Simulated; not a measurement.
# RbNb2: one candidate structure, part 2 of 3

Where does RbNb2 go from the start given, MoSi2 (C11b) type (I4/mmm, No. 139)?

DFT PBE, scalar-relativistic, plane waves, PAW.

## Step 4: Relaxing cell and atoms

Input file input.yaml:

```yaml
crystal:
  lattice:
    - [-1.7425824368, 1.7425824368, 7.1560093313]
    - [1.7425824368, -1.7425824368, 7.1560093313]
    - [1.7425824368, 1.7425824368, -7.1560093313]
  atoms:
    - { symbol: Rb, position: [0.0, 0.0, 0.0] }
    - { symbol: Nb, position: [0.7149314869, 0.7149314869, 0.0] }
    - { symbol: Nb, position: [0.2850685131, 0.2850685131, 0.0] }
basis:
  ecutwfc: 420
kpoints:
  mp_grid: { grid: [18, 18, 18] }
hamiltonian:
  xc: pbe
scf:
  occupations: { method: gaussian, width: 0.1 }
output:
  forces: true
  stress: true
  eigenvalues: true
relax:
  adjacent_minimum: "off"
  f_tol: 0.01
  max_steps: 80
  cell: { stress_tol: 0.05 }
```

Launch:

```sh
dft run input.yaml --threads 1 --pin off --max-ram 2560MiB --backend cpu --events-out ev --progress --plain --runs-dir out
```

Log:

```text
Warning: RAYON_NUM_THREADS=1 ignored (pool sized by the plan → 1); use --threads N
basis.fft_grid_basis auto: the FFT boxes are laid along the combinations [[1, 0, 1], [0, 1, 1], [0, 0, 1]] of the cell's own vectors, 3.485, 3.485 and 7.568 Å long. The dense box has 24×24×54 points. Along the cell's own vectors, as sized, it would have 54×54×54, 5.06 times as many. Of the 16 symmetry operations that the crystal satisfies within crystal.symmetry.tolerance (time reversal apart; of a slab, those that keep its plane) the dense box along the cell's own vectors carries 16, and the one as laid loses 12 of those. basis.fft_grid_basis: typed keeps the cell's own vectors: state it where this run's energies or levels are differenced outside the engine with another run's, or held beside a run that keeps those vectors.
Engine: dft, x86_64-unknown-linux-gnu
Pseudopotentials: kind: paw
Pseudopotential: Rb, paw, valence charge 9, recommended cutoff 420 eV (normal), Rb.paw
Pseudopotential: Nb, paw, valence charge 13, recommended cutoff 420 eV (normal), Nb.paw
Functional definition: PBE
  parameter kappa = 0.804
  parameter beta = 0.06672455060314922
  exchange = pbe_x(kappa = kappa, mu = beta*pi^2/3)
  correlation = pbe_c(beta = beta)
Crystal: 3 atoms, lattice volume = 86.920 Å³
Basis set: ecut = 420 eV, 1671 PW (Γ), FFT grids on a1+a3, a2+a3, a3, exchange–correlation on 48×48×108 points (8 copies of the dense FFT grid, shifted against one another)
Bands: 22, of which v1, the nominal top of the filled ones, is band 18 counted from 1 (17 counted from 0)
Symmetry: 16 space group operations
Space group: I4/mmm (ITA 139), of the structure as read, at distance tolerance 4.4e-5 Å
k-points: 480 of 5832
Non-local potential: Rb, projectors of the file, l = 0: 3, l = 1: 2, l = 2: 2
Non-local potential: Nb, projectors of the file, l = 0: 3, l = 1: 2, l = 2: 2, l = 3: 1
PAW form: soft (Blöchl's): semilocal exchange-correlation on the pseudo side does not see the compensation charge
PAW one-centre angular grid: Rb, 110 points (default); XC on 64 Gauss nodes
PAW one-centre angular grid: Nb, 590 points (default); XC on 64 Gauss nodes
Initial density: superposition of atomic densities (neutral atoms: chi_scale 0, normalization atom), corrected by the library's trained network
Initial wavefunctions: pseudopotential atomic-orbital guess
Functional: x = pbe(κ = 0.804, μ = 0.2195149727645171), c = pbe(β = 0.06672455060314922)
SCF iter   1: F=—  HF=-12368.884906 eV  |F-HF|=—  |Δ(HF+E_count)|=         —  Δρ=7.63e-3  dr2=1.08e-1  ethr=1.77e-3  ⟨swp⟩=5.5  Hψ=52293  notcnv=0
preconditioner: auto → Kerker (q_TF=auto, 2.344 Å⁻¹)  [metal: Δε(μ)=0.002 eV  Ē_g=6.699 eV  σ=0.100 eV  W_gap=0.01  n_scr=20 (ndim 8)  ℏωp=16.4 eV  f_vac=0.000  D(μ)=2.63/eV (n_scr^D=20)]
SCF iter   2: F=—  HF=-12368.876298 eV  |F-HF|=—  |Δ(HF+E_count)|=   8.61e-3  Δρ=4.49e-3  dr2=4.24e-2  ethr=3.08e-4  ⟨swp⟩=1.0  Hψ=14414  notcnv=0
SCF iter   3: F=—  HF=-12368.871309 eV  |F-HF|=—  |Δ(HF+E_count)|=   4.99e-3  Δρ=8.45e-4  dr2=2.47e-3  ethr=1.21e-4  ⟨swp⟩=1.5  Hψ=10807  notcnv=0
SCF iter   4: F=—  HF=-12368.870806 eV  |F-HF|=—  |Δ(HF+E_count)|=   5.03e-4  Δρ=3.38e-4  dr2=2.00e-4  ethr=7.06e-6  ⟨swp⟩=1.6  Hψ=10985  notcnv=0
SCF iter   5: F=—  HF=-12368.870783 eV  |F-HF|=—  |Δ(HF+E_count)|=   2.27e-5  Δρ=9.24e-5  dr2=1.33e-5  ethr=5.73e-7  ⟨swp⟩=2.5  Hψ=14194  notcnv=0
SCF iter   6: F=—  HF=-12368.870782 eV  |F-HF|=—  |Δ(HF+E_count)|=   1.23e-6  Δρ=2.45e-5  dr2=1.02e-6  ethr=3.81e-8  ⟨swp⟩=2.2  Hψ=13834  notcnv=0
SCF iter   7: F=-12368.870782 eV  HF=-12368.870782 eV  |F-HF|=6.80e-9  |Δ(HF+E_count)|=   1.81e-7  Δρ=6.87e-6  dr2=7.51e-8  ethr=2.86e-10  ⟨swp⟩=4.5  Hψ=48357  notcnv=0
SCF 1 converged in 7 iterations: F = -12368.870782 eV  dr2 = 7.51e-8
relax step   1: F+E_penalty+E_count = -12368.87078243 eV  Δ(F+E_penalty+E_count) = +0.000e0 eV  max|allowed force component| = 2.369e-1 eV/Å  Δτ_max = 0.0000 Å  P = +0.271 GPa  Ω = 86.920 Å³  (7 SCF iters, dr2 threshold 1.00e-7 eV, accepted)
Crystal: 3 atoms, lattice volume = 88.194 Å³
Basis set: ecut = 420 eV, 1703 PW (Γ), FFT grids on a1+a3, a2+a3, a3, exchange–correlation on 48×48×108 points (8 copies of the dense FFT grid, shifted against one another)
Initial density: handed on by an earlier stage of this run
Initial wavefunctions: those handed on with the density
iter 1 solved again at ethr=4.30e-5 eV; its pass at ethr=3.10e-3 eV (dr2=1.51e-2 eV) is discarded
SCF iter   1: F=—  HF=-12368.868945 eV  |F-HF|=—  |Δ(HF+E_count)|=         —  Δρ=4.65e-3  dr2=1.53e-2  ethr=4.30e-5  ⟨swp⟩=1.3  Hψ=62830  notcnv=0
preconditioner: auto → Kerker (q_TF=auto, 2.339 Å⁻¹)  [metal: Δε(μ)=0.001 eV  Ē_g=6.744 eV  σ=0.100 eV  W_gap=0.00  n_scr=20 (ndim 8)  ℏωp=16.3 eV  f_vac=0.000  D(μ)=3.23/eV (n_scr^D=24)]
SCF iter   2: F=—  HF=-12368.866136 eV  |F-HF|=—  |Δ(HF+E_count)|=   2.81e-3  Δρ=2.67e-3  dr2=5.84e-3  ethr=4.30e-5  ⟨swp⟩=1.0  Hψ=10560  notcnv=0
SCF iter   3: F=—  HF=-12368.864608 eV  |F-HF|=—  |Δ(HF+E_count)|=   1.53e-3  Δρ=3.38e-4  dr2=3.75e-4  ethr=1.67e-5  ⟨swp⟩=2.4  Hψ=14942  notcnv=0
SCF iter   4: F=—  HF=-12368.864559 eV  |F-HF|=—  |Δ(HF+E_count)|=   4.96e-5  Δρ=1.35e-4  dr2=7.97e-5  ethr=1.07e-6  ⟨swp⟩=1.3  Hψ=10762  notcnv=0
SCF iter   5: F=—  HF=-12368.864543 eV  |F-HF|=—  |Δ(HF+E_count)|=   1.62e-5  Δρ=4.50e-5  dr2=2.91e-6  ethr=2.28e-7  ⟨swp⟩=1.9  Hψ=11868  notcnv=0
SCF iter   6: F=—  HF=-12368.864543 eV  |F-HF|=—  |Δ(HF+E_count)|=   3.45e-7  Δρ=1.53e-5  dr2=4.11e-7  ethr=8.33e-9  ⟨swp⟩=2.4  Hψ=16159  notcnv=0
SCF iter   7: F=-12368.864543 eV  HF=-12368.864543 eV  |F-HF|=2.86e-10  |Δ(HF+E_count)|=   5.67e-8  Δρ=4.36e-6  dr2=2.57e-8  ethr=8.57e-10  ⟨swp⟩=5.0  Hψ=40605  notcnv=0
SCF 2 converged in 7 iterations: F = -12368.864543 eV  dr2 = 2.57e-8
relax step   2: F+E_penalty+E_count = -12368.86454296 eV  Δ(F+E_penalty+E_count) = +6.239e-3 eV  max|allowed force component| = 3.894e-1 eV/Å  Δτ_max = 0.0459 Å  P = +0.327 GPa  Ω = 88.194 Å³  energy of the carried Pulay correction = -1.049e-4 eV  (7 SCF iters, dr2 threshold 3.00e-7 eV, rejected (line search))
Crystal: 3 atoms, lattice volume = 87.783 Å³
iter 1 solved again at ethr=1.55e-5 eV; its pass at ethr=3.10e-3 eV (dr2=5.42e-3 eV) is discarded
SCF iter   1: F=—  HF=-12368.878091 eV  |F-HF|=—  |Δ(HF+E_count)|=         —  Δρ=2.72e-3  dr2=5.37e-3  ethr=1.55e-5  ⟨swp⟩=1.1  Hψ=60699  notcnv=0
preconditioner: auto → Kerker (q_TF=auto, 2.341 Å⁻¹)  [metal: Δε(μ)=0.008 eV  Ē_g=6.751 eV  σ=0.100 eV  W_gap=0.04  n_scr=20 (ndim 8)  ℏωp=16.3 eV  f_vac=0.000  D(μ)=2.85/eV (n_scr^D=20)]
SCF iter   2: F=—  HF=-12368.877228 eV  |F-HF|=—  |Δ(HF+E_count)|=   8.63e-4  Δρ=1.57e-3  dr2=2.03e-3  ethr=1.53e-5  ⟨swp⟩=1.0  Hψ=10560  notcnv=0
SCF iter   3: F=—  HF=-12368.876737 eV  |F-HF|=—  |Δ(HF+E_count)|=   4.91e-4  Δρ=1.94e-4  dr2=1.14e-4  ethr=5.79e-6  ⟨swp⟩=2.1  Hψ=13340  notcnv=0
SCF iter   4: F=—  HF=-12368.876721 eV  |F-HF|=—  |Δ(HF+E_count)|=   1.63e-5  Δρ=7.80e-5  dr2=2.45e-5  ethr=3.26e-7  ⟨swp⟩=1.3  Hψ=10789  notcnv=0
SCF iter   5: F=—  HF=-12368.876714 eV  |F-HF|=—  |Δ(HF+E_count)|=   6.50e-6  Δρ=2.68e-5  dr2=1.08e-6  ethr=7.00e-8  ⟨swp⟩=1.9  Hψ=11783  notcnv=0
SCF iter   6: F=—  HF=-12368.876713 eV  |F-HF|=—  |Δ(HF+E_count)|=   8.27e-7  Δρ=9.84e-6  dr2=1.44e-7  ethr=3.10e-9  ⟨swp⟩=2.3  Hψ=17552  notcnv=0
SCF iter   7: F=—  HF=-12368.876713 eV  |F-HF|=—  |Δ(HF+E_count)|=   2.46e-8  Δρ=2.90e-6  dr2=1.38e-8  ethr=4.12e-10  ⟨swp⟩=2.1  Hψ=14398  notcnv=0
SCF iter   8: F=—  HF=-12368.876713 eV  |F-HF|=—  |Δ(HF+E_count)|=   1.47e-9  Δρ=7.25e-7  dr2=6.42e-10  ethr=3.94e-11  ⟨swp⟩=2.3  Hψ=13265  notcnv=0
SCF iter   9: F=—  HF=-12368.876713 eV  |F-HF|=—  |Δ(HF+E_count)|=  1.89e-10  Δρ=2.00e-7  dr2=5.00e-11  ethr=1.83e-12  ⟨swp⟩=2.4  Hψ=14972  notcnv=0
SCF iter  10: F=-12368.876713 eV  HF=-12368.876713 eV  |F-HF|=1.27e-11  |Δ(HF+E_count)|=  1.46e-11  Δρ=4.13e-8  dr2=2.01e-12  ethr=1.00e-12  ⟨swp⟩=6.1  Hψ=47086  notcnv=0
SCF 3 converged in 10 iterations: F = -12368.876713 eV  dr2 = 2.01e-12
relax step   3: F+E_penalty+E_count = -12368.87671346 eV  Δ(F+E_penalty+E_count) = -5.931e-3 eV  max|allowed force component| = 8.650e-4 eV/Å  Δτ_max = 0.0193 Å  P = +0.076 GPa  Ω = 87.783 Å³  energy of the carried Pulay correction = -7.125e-5 eV  (10 SCF iters, accepted)
Crystal: 3 atoms, lattice volume = 87.925 Å³
iter 1 solved again at ethr=8.07e-8 eV; its pass at ethr=3.10e-3 eV (dr2=2.83e-5 eV) is discarded
SCF iter   1: F=—  HF=-12368.876879 eV  |F-HF|=—  |Δ(HF+E_count)|=         —  Δρ=9.28e-5  dr2=9.61e-6  ethr=8.07e-8  ⟨swp⟩=3.0  Hψ=67200  notcnv=0
preconditioner: auto → Kerker (q_TF=auto, 2.340 Å⁻¹)  [metal: Δε(μ)=0.011 eV  Ē_g=6.746 eV  σ=0.100 eV  W_gap=0.06  n_scr=20 (ndim 8)  ℏωp=16.3 eV  f_vac=0.000  D(μ)=2.82/eV (n_scr^D=20)]
SCF iter   2: F=—  HF=-12368.876876 eV  |F-HF|=—  |Δ(HF+E_count)|=   2.49e-6  Δρ=5.63e-5  dr2=4.38e-6  ethr=2.75e-8  ⟨swp⟩=1.0  Hψ=10560  notcnv=0
iter 3 did not close the SCF: its close was put off for the readings that it lacked (scf_convergence_deferred on its scf_iter line)
SCF iter   3: F=-12368.876876 eV  HF=-12368.876876 eV  |F-HF|=2.06e-8  |Δ(HF+E_count)|=   4.13e-7  Δρ=7.74e-6  dr2=9.30e-8  ethr=1.25e-8  ⟨swp⟩=2.2  Hψ=12590  notcnv=0
iter 4 did not close the SCF: its close was put off for the readings that it lacked (scf_convergence_deferred on its scf_iter line)
SCF iter   4: F=-12368.876876 eV  HF=-12368.876876 eV  |F-HF|=5.78e-10  |Δ(HF+E_count)|=   1.97e-9  Δρ=2.63e-6  dr2=8.08e-9  ethr=2.66e-10  ⟨swp⟩=2.4  Hψ=14903  notcnv=0
iter 5 did not close the SCF: its close was put off for the readings that it lacked (scf_convergence_deferred on its scf_iter line)
SCF iter   5: F=-12368.876876 eV  HF=-12368.876876 eV  |F-HF|=3.64e-12  |Δ(HF+E_count)|=   2.58e-9  Δρ=5.99e-7  dr2=5.03e-10  ethr=2.31e-11  ⟨swp⟩=2.0  Hψ=13851  notcnv=0
SCF iter   6: F=-12368.876876 eV  HF=-12368.876876 eV  |F-HF|=1.27e-11  |Δ(HF+E_count)|=  1.13e-10  Δρ=1.77e-7  dr2=5.26e-11  ethr=1.44e-12  ⟨swp⟩=1.0  Hψ=27052  notcnv=0
SCF 4 converged in 6 iterations: F = -12368.876876 eV  dr2 = 5.26e-11
relax step   4: F+E_penalty+E_count = -12368.87687562 eV  Δ(F+E_penalty+E_count) = -1.622e-4 eV  max|allowed force component| = 1.365e-4 eV/Å  Δτ_max = 0.0009 Å  P = +0.049 GPa  Ω = 87.925 Å³  energy of the carried Pulay correction = -8.292e-5 eV  (6 SCF iters, dr2 threshold 1.20e-7 eV, accepted)
Crystal: 3 atoms, lattice volume = 88.159 Å³
Basis set: ecut = 420 eV, 1721 PW (Γ), FFT grids on a1+a3, a2+a3, a3, exchange–correlation on 48×48×108 points (8 copies of the dense FFT grid, shifted against one another)
iter 1 solved again at ethr=2.16e-7 eV; its pass at ethr=3.10e-3 eV (dr2=7.57e-5 eV) is discarded
SCF iter   1: F=—  HF=-12368.876970 eV  |F-HF|=—  |Δ(HF+E_count)|=         —  Δρ=1.49e-4  dr2=2.62e-5  ethr=2.16e-7  ⟨swp⟩=3.0  Hψ=66887  notcnv=0
preconditioner: auto → Kerker (q_TF=auto, 2.339 Å⁻¹)  [metal: Δε(μ)=0.005 eV  Ē_g=6.750 eV  σ=0.100 eV  W_gap=0.03  n_scr=20 (ndim 8)  ℏωp=16.3 eV  f_vac=0.000  D(μ)=2.83/eV (n_scr^D=20)]
SCF iter   2: F=—  HF=-12368.876967 eV  |F-HF|=—  |Δ(HF+E_count)|=   3.12e-6  Δρ=9.10e-5  dr2=1.20e-5  ethr=7.49e-8  ⟨swp⟩=1.0  Hψ=10560  notcnv=0
SCF iter   3: F=—  HF=-12368.876966 eV  |F-HF|=—  |Δ(HF+E_count)|=   1.15e-6  Δρ=1.26e-5  dr2=2.63e-7  ethr=3.43e-8  ⟨swp⟩=2.0  Hψ=12190  notcnv=0
iter 4 did not close the SCF: its close was put off for the readings that it lacked (scf_convergence_deferred on its scf_iter line)
SCF iter   4: F=-12368.876966 eV  HF=-12368.876966 eV  |F-HF|=1.73e-9  |Δ(HF+E_count)|=   3.21e-9  Δρ=4.41e-6  dr2=2.56e-8  ethr=7.52e-10  ⟨swp⟩=2.4  Hψ=14692  notcnv=0
iter 5 did not close the SCF: its close was put off for the readings that it lacked (scf_convergence_deferred on its scf_iter line)
SCF iter   5: F=-12368.876966 eV  HF=-12368.876966 eV  |F-HF|=1.60e-10  |Δ(HF+E_count)|=   5.76e-9  Δρ=1.08e-6  dr2=1.76e-9  ethr=7.33e-11  ⟨swp⟩=2.0  Hψ=13685  notcnv=0
SCF iter   6: F=-12368.876966 eV  HF=-12368.876966 eV  |F-HF|=2.73e-11  |Δ(HF+E_count)|=  2.46e-10  Δρ=3.29e-7  dr2=1.87e-10  ethr=5.02e-12  ⟨swp⟩=1.9  Hψ=29903  notcnv=0
SCF 5 converged in 6 iterations: F = -12368.876966 eV  dr2 = 1.87e-10
relax step   5: F+E_penalty+E_count = -12368.87696559 eV  Δ(F+E_penalty+E_count) = -8.997e-5 eV  max|allowed force component| = 1.102e-4 eV/Å  Δτ_max = 0.0013 Å  P = +0.001 GPa  Ω = 88.159 Å³  energy of the carried Pulay correction = -1.020e-4 eV  (6 SCF iters, dr2 threshold 4.69e-8 eV, accepted)
Initial wavefunctions: pseudopotential atomic-orbital guess (no wavefunctions were taken with the density)
iter 1 solved again at ethr=4.41e-7 eV; its pass at ethr=3.10e-3 eV (dr2=1.54e-4 eV) is discarded
SCF iter   1: F=—  HF=-12368.877067 eV  |F-HF|=—  |Δ(HF+E_count)|=         —  Δρ=2.32e-5  dr2=3.17e-8  ethr=4.41e-7  ⟨swp⟩=3.0  Hψ=77945  notcnv=0
eigensolver tolerance schedule: the retry pair's looser diagonalisation over-reported the residual by 4867.35 of it (diagonalisation noise at 2.26 of the residual, at the tolerance the schedule requests for it); recorded, not acted on — ethr = c·dr2/N_el stays at c = 1.0e-1
preconditioner: auto → Kerker (q_TF=auto, 2.339 Å⁻¹)  [metal: Δε(μ)=0.006 eV  Ē_g=6.750 eV  σ=0.100 eV  W_gap=0.03  n_scr=20 (ndim 8)  ℏωp=16.3 eV  f_vac=0.000  D(μ)=2.82/eV (n_scr^D=20)]
SCF iter   2: F=—  HF=-12368.877067 eV  |F-HF|=—  |Δ(HF+E_count)|=   3.28e-7  Δρ=1.21e-5  dr2=9.08e-9  ethr=9.06e-11  ⟨swp⟩=3.4  Hψ=22259  notcnv=0
SCF iter   3: F=—  HF=-12368.877068 eV  |F-HF|=—  |Δ(HF+E_count)|=   6.67e-7  Δρ=6.30e-7  dr2=2.71e-10  ethr=2.60e-11  ⟨swp⟩=2.0  Hψ=18762  notcnv=0
SCF iter   4: F=—  HF=-12368.877068 eV  |F-HF|=—  |Δ(HF+E_count)|=  1.27e-11  Δρ=2.66e-7  dr2=4.76e-11  ethr=1.00e-12  ⟨swp⟩=1.7  Hψ=15128  notcnv=0
iter 5 did not close the SCF: its close was put off for the readings that it lacked (scf_convergence_deferred on its scf_iter line)
SCF iter   5: F=-12368.877068 eV  HF=-12368.877068 eV  |F-HF|=3.64e-12  |Δ(HF+E_count)|=  9.09e-12  Δρ=5.30e-8  dr2=7.70e-12  ethr=1.00e-12  ⟨swp⟩=1.0  Hψ=10560  notcnv=0
iter 6 did not close the SCF: its close was put off for the readings that it lacked (scf_convergence_deferred on its scf_iter line)
SCF iter   6: F=-12368.877068 eV  HF=-12368.877068 eV  |F-HF|=7.28e-12  |Δ(HF+E_count)|=    0.00e0  Δρ=1.56e-8  dr2=3.99e-13  ethr=1.00e-12  ⟨swp⟩=1.0  Hψ=10560  notcnv=0
iter 7 did not close the SCF: its close was put off for the readings that it lacked (scf_convergence_deferred on its scf_iter line)
SCF iter   7: F=-12368.877068 eV  HF=-12368.877068 eV  |F-HF|=0.00e0  |Δ(HF+E_count)|=    0.00e0  Δρ=3.46e-9  dr2=1.42e-14  ethr=1.00e-12  ⟨swp⟩=1.0  Hψ=10560  notcnv=0
iter 8 did not close the SCF: its close was put off for the readings that it lacked (scf_convergence_deferred on its scf_iter line)
SCF iter   8: F=-12368.877068 eV  HF=-12368.877068 eV  |F-HF|=3.64e-12  |Δ(HF+E_count)|=  3.64e-12  Δρ=1.06e-9  dr2=2.22e-15  ethr=1.00e-12  ⟨swp⟩=1.0  Hψ=10560  notcnv=0
SCF iter   9: F=-12368.877068 eV  HF=-12368.877068 eV  |F-HF|=3.64e-12  |Δ(HF+E_count)|=  7.28e-12  Δρ=3.98e-10  dr2=4.48e-16  ethr=1.00e-12  ⟨swp⟩=2.1  Hψ=27235  notcnv=0
SCF 6 converged in 9 iterations: F = -12368.877068 eV  dr2 = 4.48e-16
relax step   6: F+E_penalty+E_count = -12368.87706770 eV  Δ(F+E_penalty+E_count) = -1.021e-4 eV  max|allowed force component| = 8.658e-5 eV/Å  Δτ_max = 0.0000 Å  P = +0.001 GPa  Ω = 88.159 Å³  stress off target by 3.33e-3 GPa  SCF on the basis re-selected at this cell (its energy is not comparable with the rows above)  (9 SCF iters)
basis re-selected at this cell: Δ(F+E_penalty+E_count) = -1.021e-4 eV, ΔP = +0.000 GPa vs the last step (what re-selecting the basis moved, of the pressure what is left beyond the Pulay correction that the steps carried, after the strain that the cell walked since its last selection, with what the two solves' SCF thresholds leave and, on support functions, any second-order correction that the steps lacked; it is no measure of the basis error at this ecutwfc). This SCF's stress stands 3.33e-3 GPa from its target on what of the cell is left free (relax.cell.stress_tol is 5.00e-2 GPa) and its largest allowed force component is 8.66e-5 eV/Å (relax.f_tol is 1.00e-2 eV/Å): within both
SCF converged after 9 iterations
Free energy (F): -12368.877068 eV
Harris-Foulkes:  -12368.877068 eV  (|F-HF|=3.64e-12)
Internal energy: -12368.862964 eV  (E = F + TS)
E sigma→0 (E₀):  -12368.870016 eV
Entropy (-TS):   -0.014104 eV (-4.701 meV/atom)
Fermi energy:    9.873147 eV
--- Per-component energies (eV) ---
  E_band       = -385.459759
  E_kinetic    = 980.089914
  E_local      = -3335.207070  (includes V_loc(G=0)·N_el)
  E_nonlocal   = 417.561575
  E_hartree    = 1182.576235
  E_xc         = -479.123352
  E_vxc        = -559.451221  (∫ρ·V_xc dr)
  E_paw        = -8765.858051  (= ΣΔE_a)
  E_vpaw       = -253.605441  (= ΣTr[D̂ρ^β])
  E_aug_tail   = 0.000013  (compensation charges beyond the density's cutoff)
  E_ewald      = -2368.902228
  E_smearing   = -0.014104  (= −TS)
  E_closure    = -0.000000  (closes the sum)
  Σ components = -12368.877068   (vs F -12368.877068, Δ=0.00e0)
--- Forces (eV/Å), atoms counted from 1 ---
  atom   1  Rb    -0.00000000    -0.00000000    -0.00000000
  atom   2  Nb    -0.00000000     0.00000000    -0.00008658
  atom   3  Nb     0.00000000     0.00000000     0.00008658
  max |Σ_I F_I| component: 2.17e-19 eV/Å
--- Stress (GPa, compression-positive) ---
       -0.000084       0.000000       0.000000
        0.000000      -0.000084      -0.000000
        0.000000      -0.000000       0.003328
  P = ⅓ Tr σ = 0.0011 GPa (0.011 kbar)
--- Band table (eV; the first three rows and the last of 480) ---
  k-point 0: bands = ["-44.7778", "-44.3218", "-21.1517", "-21.1517", "-20.8024", "-20.7207", "-19.9623", "-19.9623", "-18.4318", "-2.4505", "-2.0709", "-2.0709", "5.4950", "6.4126", "8.6032", "8.7731", "8.8098", "10.6035", "11.0229", "11.0229", "11.4387", "11.4387"]
  k-point 1: bands = ["-44.7706", "-44.3284", "-21.1617", "-21.1406", "-20.8144", "-20.6945", "-19.9958", "-19.9598", "-18.4247", "-2.4395", "-2.1133", "-2.1039", "5.6064", "6.5044", "8.6051", "8.6952", "8.7809", "10.5822", "10.8505", "11.0801", "11.4264", "11.4894"]
  k-point 2: bands = ["-44.7498", "-44.3471", "-21.1902", "-21.1081", "-20.8508", "-20.6196", "-20.0895", "-19.9523", "-18.4045", "-2.4078", "-2.2294", "-2.1977", "5.9280", "6.7763", "8.4347", "8.5141", "8.9444", "10.4989", "10.5205", "11.3261", "11.3875", "11.5487"]
  k-point 479: bands = ["-44.7778", "-44.3218", "-21.1517", "-21.1517", "-20.8022", "-20.7212", "-19.9623", "-19.9623", "-18.4311", "-2.4664", "-2.0706", "-2.0706", "5.8894", "6.4089", "7.7992", "8.8101", "9.0068", "10.0110", "10.9612", "10.9612", "11.4557", "11.4557"]
--- Relaxed structure (5 steps of the walk, 4 accepted, 1 SCFs on fresh bases) ---
  F+E_penalty+E_count = -12368.87706770 eV   max|allowed force component| = 8.658e-5 eV/Å   (the final SCF, on the basis selected at the relaxed cell)
  cell:  # Å, volume = 88.1586 Å³
    - [-1.7511718941367664, 1.7511718941367664, 7.186987547408663]
    - [1.7511718941367664, -1.7511718941367664, 7.186987547408663]
    - [1.7511718941367664, 1.7511718941367664, -7.186987547408663]
  atoms:
    - { symbol: Rb, position: [2.52515548422421e-21, 2.5251554842247657e-21, 5.844566990361169e-34] }
    - { symbol: Nb, position: [0.7164295855942094, 0.7164295855942094, -2.5519670915825515e-34] }
    - { symbol: Nb, position: [0.28357041440579045, 0.28357041440579045, -2.5708221965681772e-34] }
```

It took 2.3 min on 1 thread of Intel Xeon 6975P-C (Granite Rapids), shared host; peak memory 0.96 GiB.

Relaxation path:

| step | energy from step 1 (eV/cell) | largest force component (eV/Å) | pressure (GPa) | volume (Å³) |
| --- | --- | --- | --- | --- |
| 1 | 0.0000 | 0.2369 | 0.27 | 86.92 |
| 2 | 0.0062 | 0.3894 | 0.33 | 88.19 |
| 3 | -0.0059 | 0.0009 | 0.08 | 87.78 |
| 4 | -0.0061 | 0.0001 | 0.05 | 87.92 |
| 5 | -0.0062 | 0.0001 | 0.00 | 88.16 |
| 6 | -0.0063 | 0.0001 | 0.00 | 88.16 |

Step 1 is the start. Step 6 repeats the geometry before it on a plane-wave basis chosen anew for that cell, so its energy need not be comparable with the rows above. Step 2 was tried and not accepted.

Lengths and angles in the start's conventional setting:

|  | before | after | change |
| --- | --- | --- | --- |
| a (Å) | 3.485 | 3.502 | +0.5 % |
| b (Å) | 3.485 | 3.502 | +0.5 % |
| c (Å) | 14.312 | 14.374 | +0.4 % |
| volume (Å³/atom) | 28.97 | 29.39 | +1.4 % |
| shortest distance (Å) | 2.661 | 2.658 | -0.1 % |
| space group (0.01 Å) | I4/mmm | I4/mmm | same |

Forces and stress were held to the start's 16 operations: a distortion of lower symmetry was not tested.

(Part 2 of 3 ends here.)
